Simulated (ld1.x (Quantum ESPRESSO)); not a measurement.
# Pseudopotential generation for Cu: RRKJ, PBE

Do these settings give a usable potential? It is generated, then checked for transferability, scattering, ghosts and hardness.

Method: ld1.x (Quantum ESPRESSO) 7.5, PBE, scalar-relativistic.

## Step 1: Settings

The settings as typed:

```json
{
  "element": "copper (Cu, Z = 29)",
  "type": "norm-conserving RRKJ (Kleinman–Bylander form)",
  "frozen core": "[Ar]",
  "valence charge": "11",
  "reference configuration": "3d10 4s1 4p0",
  "partial waves": "4p (bound, empty): rc 3.95 bohr; 3d (bound): rc 0.85 bohr; 4s (bound): rc 1.75 bohr",
  "local potential": "the s channel",
  "core correction": "not asked for"
}
```

The outer shells as boxes (Hund's rule for the drawing; the calculation is spin-unpolarised):

```
[Ar] core
3d [↑↓][↑↓][↑↓][↑↓][↑↓]
4s [↑ ]
4p [  ][  ][  ]
```

The nodes and maxima of the atom's own shells, from an earlier all-electron run, set the scale for the radii.

All-electron outer shells of the reference configuration (PBE, scalar-relativistic, ld1.x):

| shell | level (eV) | outermost node (bohr) | outermost maximum (bohr) |
| --- | --- | --- | --- |
| 3s | -114.70 | 0.29 | 0.61 |
| 3p | -72.14 | 0.26 | 0.62 |
| 3d | -5.04 | – | 0.60 |
| 4s | -4.61 | 0.89 | 2.27 |
| 4p | -0.70 | 0.97 | 3.65 |

## Step 2: Generating the potential

Cu.in reads:

```
 &input
   title='Cu', zed=29., rel=1, dft='PBE', iswitch=3,
   config='[Ar] 3d10 4s1 4p0',
   nld=3, rlderiv=4.30, eminld=-2.0, emaxld=5.0, deld=0.02
 /
 &inputp
   pseudotype=2, tm=.false., rho0=0.02, lloc=0,
   nlcc=.false.,
   file_pseudopw='Cu.UPF', file_wfcaegen='ae.wfc', file_wfcncgen='nc.wfc', file_beta='beta', file_chi='chi'
 /
3
4P  2  1   0.00   0.00  3.95  3.95  0.0
3D  3  2  10.00   0.00  0.85  0.85  0.0
4S  1  0   1.00   0.00  1.75  1.75  0.0
 &test
   configts(1)='3d10 4s1 4p0'
 /
```

On the command line:

```sh
$ ld1.x < Cu.in > Cu.out
```

What the program wrote to Cu.out (without the banner and most projector matrices):

```text
     Program LD1 v.7.5
     --------------------------- All-electron run ----------------------------

     Cu
     scalar relativistic calculation

     atomic number is 29.00
     dft =PBE   lsd =0 sic =0 latt =0  beta=0.20 tr2=1.0E-14
     Exchange-correlation= PBE
                           (   1   4   3   4   0   0   0)
     mesh =1199 r(mesh) = 100.25372 a.u. xmin = -7.00 dx = 0.01250
     1 Ry =  13.60569312 eV, c = 137.03599908

     n l     nl                  e(Ry)          e(Ha)          e(eV)
     1 0     1S 1( 2.00)      -650.5489      -325.2745     -8851.1694
     2 0     2S 1( 2.00)       -78.0904       -39.0452     -1062.4738
     2 1     2P 1( 6.00)       -67.3965       -33.6983      -916.9763
     3 0     3S 1( 2.00)        -8.4305        -4.2153      -114.7030
     3 1     3P 1( 6.00)        -5.3024        -2.6512       -72.1430
     3 2     3D 1(10.00)        -0.3703        -0.1851        -5.0378
     4 0     4S 1( 1.00)        -0.3388        -0.1694        -4.6093
     4 1     4P 1( 0.00)        -0.0512        -0.0256        -0.6967

     final scf error:  5.3E-15 reached in  32 iterations

     Etot =   -3309.701531 Ry,   -1654.850765 Ha,  -45030.783357 eV

     Ekin =    3358.932341 Ry,    1679.466170 Ha,   45700.602648 eV
     Encl =   -7969.314771 Ry,   -3984.657386 Ha, -108428.051175 eV
     Eh   =    1435.751702 Ry,     717.875851 Ha,   19534.397054 eV
     Exc  =    -135.070802 Ry,     -67.535401 Ha,   -1837.731883 eV

     normalization and overlap integrals

     s(1S/1S) =  1.000000  <r> =   0.0521  <r2> =    0.0037  r(max) =   0.0341
     s(2S/2S) =  1.000000  <r> =   0.2352  <r2> =    0.0653  r(max) =   0.1960
     s(2P/2P) =  1.000000  <r> =   0.2064  <r2> =    0.0523  r(max) =   0.1585
     s(3S/3S) =  1.000000  <r> =   0.7119  <r2> =    0.5863  r(max) =   0.6112
     s(3P/3P) =  1.000000  <r> =   0.7494  <r2> =    0.6650  r(max) =   0.6189
     s(3D/3D) =  1.000000  <r> =   1.0474  <r2> =    1.5756  r(max) =   0.6036
     s(4S/4S) =  1.000000  <r> =   2.9362  <r2> =   10.2155  r(max) =   2.2710
     s(4P/4P) =  1.000000  <r> =   5.1791  <r2> =   33.4210  r(max) =   3.6517

     ------------------------ End of All-electron run ------------------------

     --------------------- Generating NC pseudopotential ---------------------

      Generating local pot.: lloc=0, matching radius rcloc =   1.7500

      Wfc   4P  rcut= 3.986  Estimated cut-off energy=       10.96 Ry
      This function has    0 nodes for 0 < r <    3.986

      Wfc   3D  rcut= 0.846  Estimated cut-off energy=      323.82 Ry
      This function has    0 nodes for 0 < r <    0.846

     ------------------- End of pseudopotential generation -------------------

     [... the all-electron block is printed once more ...]


     Computing logarithmic derivative in   4.32310
     Computing logarithmic derivative in   4.32310
     Computing the partial wave expansion
       no projector for channel:   0
     R is outside the sphere for l=    1 j= 0.00
     R is outside the sphere for l=    2 j= 0.00

     ---------------------- Testing the pseudopotential ----------------------

     Cu
     scalar relativistic calculation

     atomic number is 29.00   valence charge is 11.00
     dft =PBE   lsd =0 sic =0 latt =0  beta=0.20 tr2=1.0E-14
     mesh =1199 r(mesh) = 100.25372 xmin = -7.00 dx = 0.01250

     n l     nl             e AE (Ry)        e PS (Ry)    De AE-PS (Ry)
     3 2     3D   1(10.00)       -0.37027       -0.37027        0.00000
     1 0     4S   1( 1.00)       -0.33878       -0.33878        0.00000
     2 1     4P   1( 0.00)       -0.05121       -0.05121        0.00000

     eps = 8.3E-15  iter = 26

     Etot =   -3309.701531 Ry,   -1654.850765 Ha,  -45030.783357 eV
     Etotps =   -98.963149 Ry,     -49.481575 Ha,   -1346.462242 eV

     Ekin =     166.327564 Ry,      83.163782 Ha,    2263.001791 eV
     Encl =    -163.694278 Ry,     -81.847139 Ha,   -2227.174118 eV
     Ehrt =      99.637750 Ry,      49.818875 Ha,    1355.640653 eV
     Ecxc =     -15.873317 Ry,      -7.936658 Ha,    -215.967478 eV
     Epseu=    -185.360868 Ry,     -92.680434 Ha,   -2521.963090 eV

     ---------------------- End of pseudopotential test ----------------------
```

Run time: 2.5 s. Hardware: 1 thread of Neoverse-V1, shared host. This counts the later configuration tests of the new file too.

All-electron and pseudo partial waves u(r) = r·R(r), from the program's wave files:

```tsv
r (bohr)	3d AE	3d PS	4s AE	4s PS
0.198	0.3790	0.2143	0.1300	0.0280
0.395	0.8403	0.8394	-0.1777	0.0598
0.593	0.9718	1.0204	-0.2403	0.1002
0.790	0.9170	0.9178	-0.0961	0.1539
0.988	0.8051	0.8051	0.0987	0.2259
1.185	0.6899	0.6899	0.2727	0.3159
1.383	0.5865	0.5865	0.4082	0.4155
1.580	0.4991	0.4991	0.5041	0.5043
1.778	0.4255	0.4255	0.5671	0.5671
1.975	0.3644	0.3644	0.6032	0.6032
2.173	0.3131	0.3131	0.6189	0.6189
2.370	0.2701	0.2701	0.6191	0.6191
2.568	0.2335	0.2335	0.6078	0.6078
2.765	0.2025	0.2025	0.5883	0.5883
2.963	0.1759	0.1759	0.5629	0.5629
3.160	0.1532	0.1532	0.5339	0.5339
3.358	0.1335	0.1335	0.5026	0.5026
3.555	0.1166	0.1166	0.4704	0.4704
3.753	0.1019	0.1019	0.4380	0.4380
3.950	0.0892	0.0892	0.4062	0.4062
4.148	0.0782	0.0782	0.3752	0.3752
4.345	0.0686	0.0686	0.3456	0.3456
4.542	0.0602	0.0602	0.3176	0.3176
4.740	0.0529	0.0529	0.2910	0.2910
4.938	0.0465	0.0465	0.2661	0.2661
5.135	0.0409	0.0409	0.2430	0.2430
```

## Step 3: Testing the new file in other configurations

Cu.test.in reads:

```
 &input
   title='Cu', zed=29., rel=1, dft='PBE', iswitch=2,
   config='[Ar] 3d10 4s1 4p0'
 /
 &test
   file_pseudo='Cu.UPF', nconf=8,
   configts(1)='3d10 4s1 4p0',
   configts(2)='3d10 4s0 4p0',
   configts(3)='3d9 4s0 4p0',
   configts(4)='3d8 4s0 4p0',
   configts(5)='3d9 4s2 4p0',
   configts(6)='3d9 4s1 4p0',
   configts(7)='3d9 4s1 4p1',
   configts(8)='3d10 4s0 4p1'
 /
```

On the command line:

```sh
$ ld1.x < Cu.test.in > Cu.test.out
```

Cu.test.out, the pseudopotential blocks, each with the warnings that came before it:

```text
     ---------------------- Testing the pseudopotential ----------------------

     Cu
     scalar relativistic calculation

     atomic number is 29.00   valence charge is 11.00
     dft =PBE   lsd =0 sic =0 latt =0  beta=0.20 tr2=1.0E-14
     mesh =1199 r(mesh) = 100.25372 xmin = -7.00 dx = 0.01250

     n l     nl             e AE (Ry)        e PS (Ry)    De AE-PS (Ry)
     3 2     3D   1(10.00)       -0.37027       -0.37027        0.00000
     1 0     4S   1( 1.00)       -0.33878       -0.33878        0.00000
     2 1     4P   1( 0.00)       -0.05121       -0.05121        0.00000

     eps = 3.2E-15  iter = 26

     Etot =   -3309.701531 Ry,   -1654.850765 Ha,  -45030.783357 eV
     Etotps =   -98.963150 Ry,     -49.481575 Ha,   -1346.462243 eV

     Ekin =     166.327564 Ry,      83.163782 Ha,    2263.001792 eV
     Encl =    -163.694278 Ry,     -81.847139 Ha,   -2227.174119 eV
     Ehrt =      99.637750 Ry,      49.818875 Ha,    1355.640653 eV
     Ecxc =     -15.873317 Ry,      -7.936658 Ha,    -215.967478 eV
     Epseu=    -185.360868 Ry,     -92.680434 Ha,   -2521.963091 eV

     ---------------------- End of pseudopotential test ----------------------

     ---------------------- Testing the pseudopotential ----------------------

     Cu
     [...]
     n l     nl             e AE (Ry)        e PS (Ry)    De AE-PS (Ry)
     3 2     3D   1(10.00)       -1.00387       -0.99607       -0.00781  !
     1 0     4S   1( 0.00)       -0.87409       -0.87400       -0.00008
     2 1     4P   1( 0.00)       -0.48142       -0.48184        0.00042

     eps = 8.2E-15  iter = 13

     Etot =   -3309.102669 Ry,   -1654.551334 Ha,  -45022.635421 eV
     Etotps =   -98.364034 Ry,     -49.182017 Ha,   -1338.310862 eV
     dEtot_ae =       0.598862 Ry
     dEtot_ps =       0.599115 Ry,   Delta E=      -0.000253 Ry

     [...]
     ---------------------- End of pseudopotential test ----------------------

     ---------------------- Testing the pseudopotential ----------------------

     Cu
     [...]
     n l     nl             e AE (Ry)        e PS (Ry)    De AE-PS (Ry)
     3 2     3D   1( 9.00)       -2.17762       -2.21100        0.03338  !
     1 0     4S   1( 0.00)       -1.64243       -1.63378       -0.00865  !
     2 1     4P   1( 0.00)       -1.12816       -1.12146       -0.00670  !

     eps = 2.4E-15  iter = 12

     Etot =   -3307.534761 Ry,   -1653.767381 Ha,  -45001.302955 eV
     Etotps =   -96.787643 Ry,     -48.393821 Ha,   -1316.862964 eV
     dEtot_ae =       2.166770 Ry
     dEtot_ps =       2.175507 Ry,   Delta E=      -0.008737 Ry

     [...]
     ---------------------- End of pseudopotential test ----------------------

     Warning: n=3, l=2 expected 0 nodes, found 1
     ---------------------- Testing the pseudopotential ----------------------

     Cu
     [...]
     n l     nl             e AE (Ry)        e PS (Ry)    De AE-PS (Ry)
     3 2     3D   1( 8.00)       -3.59499       -3.71818        0.12319  !
     1 0     4S   1( 0.00)       -2.53770       -2.53014       -0.00757  !
     2 1     4P   1( 0.00)       -1.91536       -1.90264       -0.01273  !

     eps = 7.9E-15  iter = 10

     Etot =   -3304.666857 Ry,   -1652.333428 Ha,  -44962.283127 eV
     Etotps =   -93.844659 Ry,     -46.922329 Ha,   -1276.821631 eV
     dEtot_ae =       5.034674 Ry
     dEtot_ps =       5.118491 Ry,   Delta E=      -0.083817 Ry

     [...]
     ---------------------- End of pseudopotential test ----------------------

     ---------------------- Testing the pseudopotential ----------------------

     Cu
     [...]
     n l     nl             e AE (Ry)        e PS (Ry)    De AE-PS (Ry)
     3 2     3D   1( 9.00)       -0.69958       -0.74104        0.04146  !
     1 0     4S   1( 2.00)       -0.42717       -0.42332       -0.00385
     2 1     4P   1( 0.00)       -0.08609       -0.08442       -0.00167

     eps = 2.5E-15  iter = 31

     Etot =   -3309.556741 Ry,   -1654.778371 Ha,  -45028.813395 eV
     Etotps =   -98.798748 Ry,     -49.399374 Ha,   -1344.225444 eV
     dEtot_ae =       0.144790 Ry
     dEtot_ps =       0.164402 Ry,   Delta E=      -0.019612 Ry

     [...]
     ---------------------- End of pseudopotential test ----------------------

     ---------------------- Testing the pseudopotential ----------------------

     Cu
     [...]
     n l     nl             e AE (Ry)        e PS (Ry)    De AE-PS (Ry)
     3 2     3D   1( 9.00)       -1.38593       -1.42384        0.03791  !
     1 0     4S   1( 1.00)       -0.99920       -0.99402       -0.00518  !
     2 1     4P   1( 0.00)       -0.56486       -0.56117       -0.00370

     eps = 7.2E-15  iter = 25

     Etot =   -3308.850568 Ry,   -1654.425284 Ha,  -45019.205425 eV
     Etotps =   -98.096995 Ry,     -49.048498 Ha,   -1334.677615 eV
     dEtot_ae =       0.850962 Ry
     dEtot_ps =       0.866154 Ry,   Delta E=      -0.015192 Ry

     [...]
     ---------------------- End of pseudopotential test ----------------------

     ---------------------- Testing the pseudopotential ----------------------

     Cu
     [...]
     n l     nl             e AE (Ry)        e PS (Ry)    De AE-PS (Ry)
     3 2     3D   1( 9.00)       -0.85163       -0.89348        0.04185  !
     1 0     4S   1( 1.00)       -0.52491       -0.52166       -0.00325
     2 1     4P   1( 1.00)       -0.15499       -0.15383       -0.00115

     eps = 4.1E-15  iter = 22

     Etot =   -3309.200967 Ry,   -1654.600483 Ha,  -45023.972836 eV
     Etotps =   -98.445014 Ry,     -49.222507 Ha,   -1339.412656 eV
     dEtot_ae =       0.500564 Ry
     dEtot_ps =       0.518135 Ry,   Delta E=      -0.017571 Ry

     [...]
     ---------------------- End of pseudopotential test ----------------------

     ---------------------- Testing the pseudopotential ----------------------

     Cu
     [...]
     n l     nl             e AE (Ry)        e PS (Ry)    De AE-PS (Ry)
     3 2     3D   1(10.00)       -0.52571       -0.52159       -0.00411
     1 0     4S   1( 0.00)       -0.44612       -0.44596       -0.00016
     2 1     4P   1( 1.00)       -0.12603       -0.12614        0.00010

     eps = 3.3E-15  iter = 17

     Etot =   -3309.397502 Ry,   -1654.698751 Ha,  -45026.646835 eV
     Etotps =   -98.659136 Ry,     -49.329568 Ha,   -1342.325934 eV
     dEtot_ae =       0.304029 Ry
     dEtot_ps =       0.304013 Ry,   Delta E=       0.000016 Ry

     [...]
     ---------------------- End of pseudopotential test ----------------------
```

The tests as a table, with energies relative to 3d10 4s1 4p0. A star marks tests that logged a warning. The frozen-core shift comes from a second all-electron run, not shown, with the core orbitals held at their reference shape; it is that run's ΔE less the relaxed one.

| valence configuration | charge | ΔE all-electron (eV) | error AE − PS (meV) | frozen-core shift (meV) |
| --- | --- | --- | --- | --- |
| 3d10 4s0 4p0 | +1 | 8.148 | -3.4 | +5.5 |
| 3d9 4s0 4p0 | +2 | 29.480 | -119 | +52 |
| 3d8 4s0 4p0 * | +3 | 68.500 | -1140 | +461 |
| 3d9 4s2 4p0 | 0 | 1.970 | -267 | +58 |
| 3d9 4s1 4p0 | +1 | 11.578 | -207 | +49 |
| 3d9 4s1 4p1 | 0 | 6.811 | -239 | +55 |
| 3d10 4s0 4p1 | 0 | 4.137 | +0.2 | +2.1 |

## Step 4: Scattering by logarithmic derivatives

Taken from the files of the generation run. The phase is arctan(r·u′/u) with u = r·R, unwrapped, with energies in Ry. A pole is an energy at which the radial function vanishes at the test radius. The pseudo phase is shifted by a multiple of π to meet the all-electron one at the reference energy. Levels narrower than the energy grid can be missing from the poles. The last column is the largest difference on the grid between −1 and +1 Ry.

| channel | radius (bohr) | reference (Ry) | poles AE | poles PS | window around the reference with phases within 0.05 rad (Ry) | largest difference near zero (rad) |
| --- | --- | --- | --- | --- | --- | --- |
| s | 4.32 | -0.34 | -0.16, 2.10 | -0.16, 2.05 | below 0.8 | 0.051 |
| p | 4.32 | -0.05 | 0.38, 2.72 | 0.38, 2.69 | below 4.2 | 0.002 |
| d | 4.32 | -0.37 | -0.37, 1.31, 3.90 | -0.37, 1.38, 4.34 | below 0.4 | 0.065 |

Phases (rad) along the scan:

```tsv
E (Ry)	d AE	d PS	p AE	p PS
-2.00	1.413	1.413	1.402	1.402
-1.52	1.392	1.392	1.375	1.375
-1.04	1.359	1.359	1.327	1.327
-0.56	1.290	1.290	1.210	1.210
-0.08	-1.948	-1.946	0.014	0.014
0.40	-2.736	-2.686	-1.585	-1.585
0.88	-4.482	-4.453	-1.843	-1.845
1.36	-4.729	-4.706	-3.131	-3.178
1.84	-4.885	-4.838	-4.478	-4.486
2.32	-5.479	-5.093	-4.647	-4.650
2.80	-7.543	-7.105	-4.724	-4.727
3.28	-7.760	-7.677	-4.790	-4.792
3.76	-7.838	-7.788	-4.890	-4.891
4.24	-7.893	-7.845	-5.306	-5.259
4.72	-7.960	-7.888	-7.441	-7.350
```

## Step 5: Plane-wave convergence, by spherical Bessel functions

A separate test, outside the generator: the pseudo-atom's Hamiltonian at the reference potential is diagonalised in spherical Bessel functions j_l(qr) that vanish at 20 bohr, with q² up to the cutoff.

All-electron valence levels (Ry): 4p -0.0512, 3d -0.3703, 4s -0.3388. The lowest levels of each channel (Ry) by cutoff; the last column sums, over occupied levels, occupation times the distance from the level at 400 Ry. A positive value is a state of the box, at any cutoff.

```tsv
cutoff (Ry)	p #1	d #1	s #1	f #1	Σ f·Δε (mRy)
8	-0.0511	0.0632	-0.3330	0.1122	4341.7
25	-0.0511	0.0632	-0.3381	0.1122	4336.6
50	-0.0511	0.0632	-0.3387	0.1122	4335.3
100	-0.0511	0.0622	-0.3388	0.1122	4325.9
180	-0.0511	-0.3474	-0.3388	0.1122	230.0
230	-0.0511	-0.3698	-0.3388	0.1122	6.0
400	-0.0511	-0.3704	-0.3388	0.1122	0.0
```

The sum stays within 10 mRy from 230 Ry and within 1 mRy only somewhere over 300 Ry. The sum leaves out empty levels, which can need more. Ghost test: no level below the all-electron spectrum of its channel (p, d, s, f tested).

## Step 6: Summary of results

```
                                                quantity                                                    value
               cutoffs for 10 and 1 mRy, occupied levels                                   230 Ry and over 300 Ry
                                            bound ghosts                                               none found
                            largest test error (AE − PS)  -1140 meV, for 3d8 4s0 4p0 (this test logged a warning)
largest phase difference near zero energy, channels read                                                0.065 rad
```

In words: By total energies transferability is poor: the largest error is 1140 meV on 68.5 eV, for 3d8 4s0 4p0. That test lies far up in energy; among those under 40 eV, nearer to bonding, the largest error is 267 meV. It counts as very hard, with 230 Ry needed at the looser tolerance. The tighter tolerance needs over 300 Ry, and converged work needs a cutoff nearer that. The slowest level is 3d: taken alone it needs 230 Ry to come within 1 mRy, against 25 Ry for 4s. The Bessel-basis test finds no level below the valence levels. Of the channels read, d scatters worst near zero energy, by up to 0.06 rad. All of this concerns the isolated atom, not yet a solid.
